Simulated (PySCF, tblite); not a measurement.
# C5H13GeN: geometry, infrared bands and NMR shifts

Wanted: the infrared bands and NMR shifts of C5H13GeN (`C=CCCC[NH][GeH3]`), by calculation.

Programs: tblite 0.8.0 and PySCF 2.14.0, with density-fitted response routines of our own. Each step states its level of theory. These are calculated values for one molecule in the gas phase, unless marked as measured. Atoms count from 0, in the outputs and in this text.

### Step 1. The molecule as given

20 atoms, charge 0, multiplicity 1; geometry from: force field or distance geometry start.

Bonds of the start (Å): C0–C1 1.31, C1–C2 1.51, C2–C3 1.51, C3–C4 1.51, C4–N5 1.43, N5–Ge6 1.85, C0–H7 1.07, C0–H8 1.07, C1–H9 1.12, C2–H10 1.09, C2–H11 1.13, C3–H12 1.10, C3–H13 1.11, C4–H14 1.12, C4–H15 1.13, N5–H16 1.04, Ge6–H17 1.56, Ge6–H18 1.56, Ge6–H19 1.57.

### Step 2. Relaxing the molecule with GFN2-xTB

The job: settings as JSON, then the geometry in Å.

```
{"job": {"kind": "relax", "xc": "GFN2-xTB", "basis": "xTB"}, "charge": 0, "multiplicity": 1}
C     -2.631400     0.975200     0.467000
C     -1.816000    -0.010500     0.741700
C     -1.477100    -1.106100    -0.240400
C      0.018500    -0.999600    -0.450800
C      0.349100     0.376400    -0.968900
N      1.737600     0.599700    -1.210800
Ge     2.828200     0.437900     0.272600
H     -3.116500     1.059900    -0.486700
H     -2.818700     1.711800     1.225100
H     -1.315600    -0.103500     1.736600
H     -1.825500    -2.074600     0.128000
H     -2.058600    -0.817400    -1.167000
H      0.295100    -1.804300    -1.142400
H      0.487500    -1.182700     0.538900
H     -0.166500     1.182800    -0.393900
H     -0.138800     0.429100    -1.982100
H      2.152800     0.079200    -2.007500
H      3.987900     1.476400     0.190400
H      3.470700    -0.986400     0.348000
H      2.032200     0.767400     1.579900
```

Run with:

```console
$ OMP_NUM_THREADS=1 python probes_run.py task.json out
```

One launch serves the whole session: the jobs run in the order shown.

The program printed:

```text
step      E/eV     max force
  0    -602.05011    2.365
  1    -602.26338    1.118
  2    -602.36158    1.078
  3    -602.43439    0.671
  4    -602.46674    0.322
  5    -602.48179    0.244
  6    -602.49314    0.211
  7    -602.50295    0.224
  8    -602.51177    0.200
  9    -602.51932    0.223
 10    -602.52572    0.195
 11    -602.53162    0.192
 12    -602.53786    0.176
 13    -602.54366    0.172
 14    -602.54780    0.145
 15    -602.55072    0.156
 16    -602.55360    0.141
 17    -602.55685    0.151
 18    -602.55978    0.143
 19    -602.56177    0.107
 20    -602.56322    0.106
 21    -602.56486    0.116
 22    -602.56689    0.108
 23    -602.56872    0.091
 24    -602.56998    0.076
 25    -602.57098    0.063
 26    -602.57205    0.072
 27    -602.57327    0.081
 28    -602.57468    0.105
 29    -602.57643    0.115
 30    -602.57879    0.115
 31    -602.58166    0.130
 32    -602.58430    0.094
 33    -602.58612    0.090
 34    -602.58752    0.085
 35    -602.58908    0.093
 36    -602.59098    0.104
 37    -602.59301    0.115
 38    -602.59488    0.125
 39    -602.59656    0.110
 40    -602.59818    0.113
 41    -602.59988    0.097
 42    -602.60172    0.099
 43    -602.60376    0.099
 44    -602.60612    0.122
 45    -602.60886    0.142
 46    -602.61163    0.140
 47    -602.61373    0.123
 48    -602.61483    0.136
 49    -602.61720    0.112
 50    -602.61938    0.081
 51    -602.62213    0.100
 52    -602.62407    0.104
 53    -602.62544    0.099
 54    -602.62664    0.071
 55    -602.62758    0.060
 56    -602.62844    0.081
 57    -602.62946    0.097
 58    -602.63047    0.074
 59    -602.63128    0.046
 60    -602.63181    0.052
 61    -602.63222    0.067
 62    -602.63265    0.070
 63    -602.63317    0.057
 64    -602.63366    0.050
 65    -602.63403    0.042
 66    -602.63436    0.035
 67    -602.63458    0.030
 68    -602.63477    0.028
 69    -602.63490    0.021
 70    -602.63499    0.017
 71    -602.63505    0.016
 72    -602.63510    0.021
 73    -602.63514    0.017
 74    -602.63518    0.014
 75    -602.63522    0.015
 76    -602.63526    0.015
 77    -602.63530    0.017
 78    -602.63536    0.019
 79    -602.63542    0.030
 80    -602.63551    0.042
 81    -602.63562    0.044
 82    -602.63572    0.029
 83    -602.63580    0.022
 84    -602.63587    0.019
 85    -602.63593    0.028
 86    -602.63601    0.028
 87    -602.63609    0.019
 88    -602.63615    0.017
 89    -602.63620    0.020
 90    -602.63625    0.021
 91    -602.63629    0.013
 92    -602.63632    0.012
 93    -602.63635    0.014
 94    -602.63638    0.019
 95    -602.63641    0.015
 96    -602.63644    0.010
```

Step by step: (not every step is listed)

| step | energy from step 0 (eV) | largest force (eV/Å) |
| --- | --- | --- |
| 0 | 0.0000 | 2.3650 |
| 1 | -0.2133 | 1.1185 |
| 2 | -0.3115 | 1.0783 |
| 3 | -0.3843 | 0.6707 |
| 4 | -0.4166 | 0.3215 |
| 5 | -0.4317 | 0.2442 |
| 6 | -0.4430 | 0.2110 |
| 7 | -0.4528 | 0.2236 |
| 8 | -0.4617 | 0.1999 |
| 16 | -0.5035 | 0.1409 |
| 24 | -0.5199 | 0.0762 |
| 32 | -0.5342 | 0.0937 |
| 40 | -0.5481 | 0.1126 |
| 48 | -0.5647 | 0.1359 |
| 56 | -0.5783 | 0.0815 |
| 64 | -0.5835 | 0.0501 |
| 72 | -0.5850 | 0.0207 |
| 80 | -0.5854 | 0.0418 |
| 88 | -0.5860 | 0.0172 |
| 91 | -0.5862 | 0.0125 |
| 92 | -0.5862 | 0.0120 |
| 93 | -0.5862 | 0.0136 |
| 94 | -0.5863 | 0.0186 |
| 95 | -0.5863 | 0.0151 |
| 96 | -0.5863 | 0.0102 |

Close pairs (by a distance rule), those that changed most:

| bond | before (Å) | after (Å) | change (Å) |
| --- | --- | --- | --- |
| Ge6–H19 | 1.566 | 1.493 | -0.073 |
| Ge6–H17 | 1.559 | 1.493 | -0.066 |
| Ge6–H18 | 1.564 | 1.512 | -0.052 |
| C2–H11 | 1.131 | 1.092 | -0.039 |
| N5–Ge6 | 1.848 | 1.809 | -0.039 |
| C1–H9 | 1.118 | 1.083 | -0.035 |
| C4–H15 | 1.126 | 1.096 | -0.030 |
| N5–H16 | 1.038 | 1.012 | -0.026 |

The final coordinates are the input of the step that follows.

### Step 3. Harmonic vibrations with GFN2-xTB

The job: settings as JSON, then the geometry in Å.

```
{"job": {"kind": "ir", "xc": "GFN2-xTB", "basis": "xTB"}, "charge": 0, "multiplicity": 1}
C     -2.873618     0.845915     0.642132
C     -1.991700    -0.127721     0.764417
C     -1.556682    -1.028162    -0.347601
C     -0.039171    -0.996521    -0.541725
C      0.451025     0.386979    -0.974802
N      1.887881     0.480092    -1.141306
Ge     3.017067     0.546052     0.271063
H     -3.353384     1.061101    -0.298773
H     -3.161412     1.465468     1.474265
H     -1.525289    -0.323366     1.722052
H     -1.857255    -2.053506    -0.109736
H     -2.050413    -0.736385    -1.276900
H      0.249238    -1.733020    -1.296774
H      0.458477    -1.263420     0.396091
H      0.158179     1.121206    -0.218895
H     -0.031721     0.665541    -1.918458
H      2.196531    -0.103518    -1.908211
H      4.361349     0.821316    -0.316094
H      3.116252    -0.691865     1.133405
H      2.539498     1.674491     1.123420
```

The program printed:

```text
mode    cm-1     km/mol
  1      30.1      0.01
  2      65.6      0.10
  3      66.6      0.04
  4     122.5      0.36
  5     128.4      0.23
  6     228.6      1.01
  7     252.7      0.47
  8     318.7      0.83
  9     401.3      4.76
 10     459.7     12.42
 11     509.6     91.44
 12     543.7    109.93
 13     575.5    107.74
 14     639.5     28.25
 15     663.5    103.28
 16     775.9    248.23
 17     808.3      1.41
 18     825.1    208.89
 19     857.3    135.78
 20     881.0     10.83
 21     902.1      7.70
 22     914.5      4.35
 23     995.4      8.14
 24    1021.2     13.89
 25    1040.7      3.24
 26    1088.9     11.69
 27    1108.8     11.52
 28    1122.6     72.18
 29    1179.6      7.05
 30    1195.8      2.27
 31    1266.5      3.51
 32    1286.3      3.24
 33    1298.0      2.35
 34    1325.6      1.33
 35    1339.5     12.18
 36    1362.3     22.72
 37    1418.8      1.74
 38    1472.0      1.53
 39    1483.1      0.12
 40    1485.2      0.25
 41    1721.8     12.43
 42    1891.0    329.19
 43    2029.8    338.45
 44    2087.7    461.15
 45    2918.1     37.51
 46    2939.9     44.34
 47    2942.8     55.99
 48    2951.2     18.47
 49    2962.7     90.36
 50    2982.8     48.64
 51    3049.1     44.98
 52    3098.9     25.44
 53    3125.1     53.10
 54    3387.0      8.20
```

Which atoms move in the most intense modes:

| cm⁻¹ | km/mol | atoms |
| --- | --- | --- |
| 544 | 109.9 | H18 40 %, H19 25 %, N5 18 % |
| 576 | 107.7 | H17 28 %, H18 15 %, H19 15 %, N5 10 % |
| 776 | 248.2 | H19 43 %, H17 40 %, H18 11 % |
| 825 | 208.9 | H17 40 %, H19 30 %, H18 25 % |
| 857 | 135.8 | H18 49 %, H19 28 %, H17 20 % |
| 1891 | 329.2 | H18 94 % |
| 2030 | 338.4 | H19 49 %, H17 46 % |
| 2088 | 461.1 | H17 50 %, H19 48 % |

### Step 4. NMR shieldings: PBE0/pcSseg-1

The job, as its differences from that of step 3:

```diff
@@ -1,2 +1,2 @@
-{"job": {"kind": "ir", "xc": "GFN2-xTB", "basis": "xTB"}, "charge": 0, "multiplicity": 1}
+{"job": {"kind": "nmr", "xc": "PBE0", "basis": "pcSseg-1"}, "charge": 0, "multiplicity": 1}
 C     -2.873618     0.845915     0.642132
```

With the program's defaults for keys left out, this is: GIAO PBE0/pcSseg-1 NMR shielding, non-relativistic, gas phase.

The program printed:

```text
coarse grid: 70576 points
cycle   1  E = -2329.1639219375  dE = -4.658e-02  |g| = 9.415e-01  |ddm| = 3.938e+00
cycle   2  E = -2329.1208078464  dE =  4.311e-02  |g| = 1.004e+00  |ddm| = 1.140e+00
cycle   3  E = -2329.2481541504  dE = -1.273e-01  |g| = 1.477e-01  |ddm| = 7.575e-01
cycle   4  E = -2329.2520872004  dE = -3.933e-03  |g| = 5.973e-02  |ddm| = 1.629e-01
cycle   5  E = -2329.2527769927  dE = -6.898e-04  |g| = 6.651e-03  |ddm| = 5.562e-02
cycle   6  E = -2329.2527853605  dE = -8.368e-06  |g| = 2.292e-03  |ddm| = 8.536e-03
final grid: 149912 points
cycle   7  E = -2329.2526908249  dE =  7.595e-07  |g| = 2.958e-03  |ddm| = 5.234e-03
cycle   8  E = -2329.2526885819  dE =  2.243e-06  |g| = 4.195e-03  |ddm| = 5.854e-03
cycle   9  E = -2329.2526929847  dE = -4.403e-06  |g| = 5.194e-04  |ddm| = 3.509e-03
cycle  10  E = -2329.2526930537  dE = -6.892e-08  |g| = 3.981e-05  |ddm| = 4.304e-04
cycle  11  E = -2329.2526930540  dE = -3.074e-10  |g| = 6.294e-06  |ddm| = 3.372e-05
converged SCF energy = -2329.2526930540

GIAO shielding tensors (ppm)
atom      isotropic    diamagn.    paramagn.     s11        s22        s33       span
  0 C       64.317     253.078    -188.761    -49.990     85.207    157.734    207.724
  1 C       38.462     257.147    -218.685    -81.868     44.164    153.090    234.959
  2 C      149.909     248.237     -98.327    137.604    147.795    164.328     26.725
  3 C      149.487     251.992    -102.505    134.446    148.797    165.217     30.770
  4 C      135.319     247.467    -112.148    108.228    132.140    165.588     57.360
  5 N      244.972     323.740     -78.768    209.389    232.916    292.613     83.224
  6 Ge    1477.220    2755.955   -1278.734   1348.985   1412.488   1670.187    321.202
  7 H       26.332      30.907      -4.575     22.635     25.840     30.522      7.888
  8 H       26.417      29.452      -3.035     23.061     25.514     30.676      7.615
  9 H       25.710      32.949      -7.239     22.883     25.378     28.868      5.985
 10 H       29.198      29.872      -0.674     24.630     27.691     35.274     10.644
 11 H       29.815      32.486      -2.671     26.378     29.000     34.066      7.688
 12 H       30.424      33.313      -2.888     26.223     30.334     34.716      8.493
 13 H       30.074      34.512      -4.438     25.782     31.299     33.142      7.360
 14 H       28.866      33.725      -4.859     23.049     29.145     34.405     11.357
 15 H       28.797      32.419      -3.623     22.489     29.680     34.221     11.733
 16 H       32.138      32.930      -0.793     22.229     31.287     42.897     20.669
 17 H       27.553      28.308      -0.756     20.600     22.612     39.446     18.845
 18 H       26.904      29.294      -2.390     19.621     22.953     38.138     18.516
 19 H       27.657      29.620      -1.963     21.319     23.231     38.421     17.102
```

Run time: 86 s. Hardware: 1 thread of AMD EPYC, shared host; peak memory 0.95 GiB.

The references, computed at this level on geometries of the same kind, shield at (ppm): 1H TMS 31.72, 13C TMS 186.9, 15N NH3 267.7, 73Ge GeMe4 1331. Their shielding less the atom's gives the shift. The references are single molecules in the gas phase, so shifts against H2O, NH3, PH3, H3PO4 or CFCl3 are not on the usual liquid scales and can be off by tens of ppm. Atoms listed in one row are averaged.

| atoms | environment | σ (ppm) | δ (ppm) |
| --- | --- | --- | --- |
| C1 | alkene CH | 38.5 | 148.5 |
| C0 | terminal =CH2 carbon | 64.3 | 122.6 |
| C4 | sp3 CH2 bonded to N | 135.3 | 51.6 |
| C3 | sp3 CH2 | 149.5 | 37.4 |
| C2 | allylic sp3 CH2 | 149.9 | 37.0 |
| H9 | hydrogen on an alkene CH | 25.71 | 6.01 |
| H7 | hydrogen on a terminal =CH2 carbon | 26.33 | 5.38 |
| H8 | hydrogen on a terminal =CH2 carbon | 26.42 | 5.30 |
| H17, H18, H19 | hydrogen on a germanium bonded to N | 27.37 | 4.35 |
| H14, H15 | hydrogen on an sp3 CH2 bonded to N | 28.83 | 2.89 |
| H10, H11 | hydrogen on an allylic sp3 CH2 | 29.51 | 2.21 |
| H12, H13 | hydrogen on an sp3 CH2 | 30.25 | 1.47 |
| H16 | hydrogen on a nitrogen bonded to C, Ge | 32.14 | -0.42 |
| N5 | nitrogen bonded to C, Ge, H | 245.0 | 22.8 |
| Ge6 | germanium bonded to N, 3 H | 1477 | -146 |

The run also stored atomic charges by several schemes (e):

| atoms | Mulliken | IAO | Hirshfeld | ESP fit |
| --- | --- | --- | --- | --- |
| C0 | -0.14 | -0.33 | -0.11 | -0.58 |
| C1 | -0.26 | -0.13 | -0.03 | 0.00 |
| C2 | -0.17 | -0.26 | -0.07 | -0.19 |
| C3 | -0.28 | -0.26 | -0.08 | -0.09 |
| C4 | 0.02 | -0.14 | -0.03 | 0.25 |
| N5 | -0.72 | -0.64 | -0.25 | -0.83 |
| Ge6 | 0.42 | 0.61 | 0.34 | 0.40 |

Mayer bond orders: C0–C1 1.98, C1–C2 1.02, C2–C3 1.04, C3–C4 1.01, C4–N5 0.97, N5–Ge6 0.93.

### Step 5. Results

| quantity | value |
| --- | --- |
| strongest single infrared mode (GFN2-xTB) | 2088 cm⁻¹, 461 km/mol |
| zero-point energy (GFN2-xTB) | 102.3 kcal/mol |
| 13C shifts against TMS (PBE0/pcSseg-1) | 148.5, 122.6, 51.6, 37.4, 37.0 ppm |
| 1H shifts against TMS (PBE0/pcSseg-1, means over atoms taken as alike) | 6.01, 5.38, 5.30, 4.35, 2.89, 2.21, 1.47, -0.42 ppm |
| 15N shifts against NH3 (PBE0/pcSseg-1) | 22.8 ppm |
| 73Ge shifts against GeMe4 (PBE0/pcSseg-1) | -146 ppm |

In words: Over 96 steps the energy fell by 0.586 eV; of the close pairs, Ge6–H19 changed most, 1.566 to 1.493 Å. No mode is imaginary among the 54: a minimum at this level. The strongest single mode, at 2088 cm⁻¹, moves mainly H17 and H19. Unscaled tight-binding wavenumbers are off by several per cent, some by more. Its intensities can rank the bands wrongly. The most deshielded carbon is C1 (alkene CH), at 148.5 ppm: an sp2 carbon of a C=C bond. The most deshielded hydrogen is H9 (hydrogen on an alkene CH), at 6.01 ppm: attached to an sp2 carbon and in the plane of the double bond. At PBE0/pcSseg-1: Shielding is most anisotropic at Ge6 (span 321 ppm, paramagnetic term -1279 ppm). Spin-orbit coupling is left out, which matters for shieldings and couplings at and beside the heavy atoms.
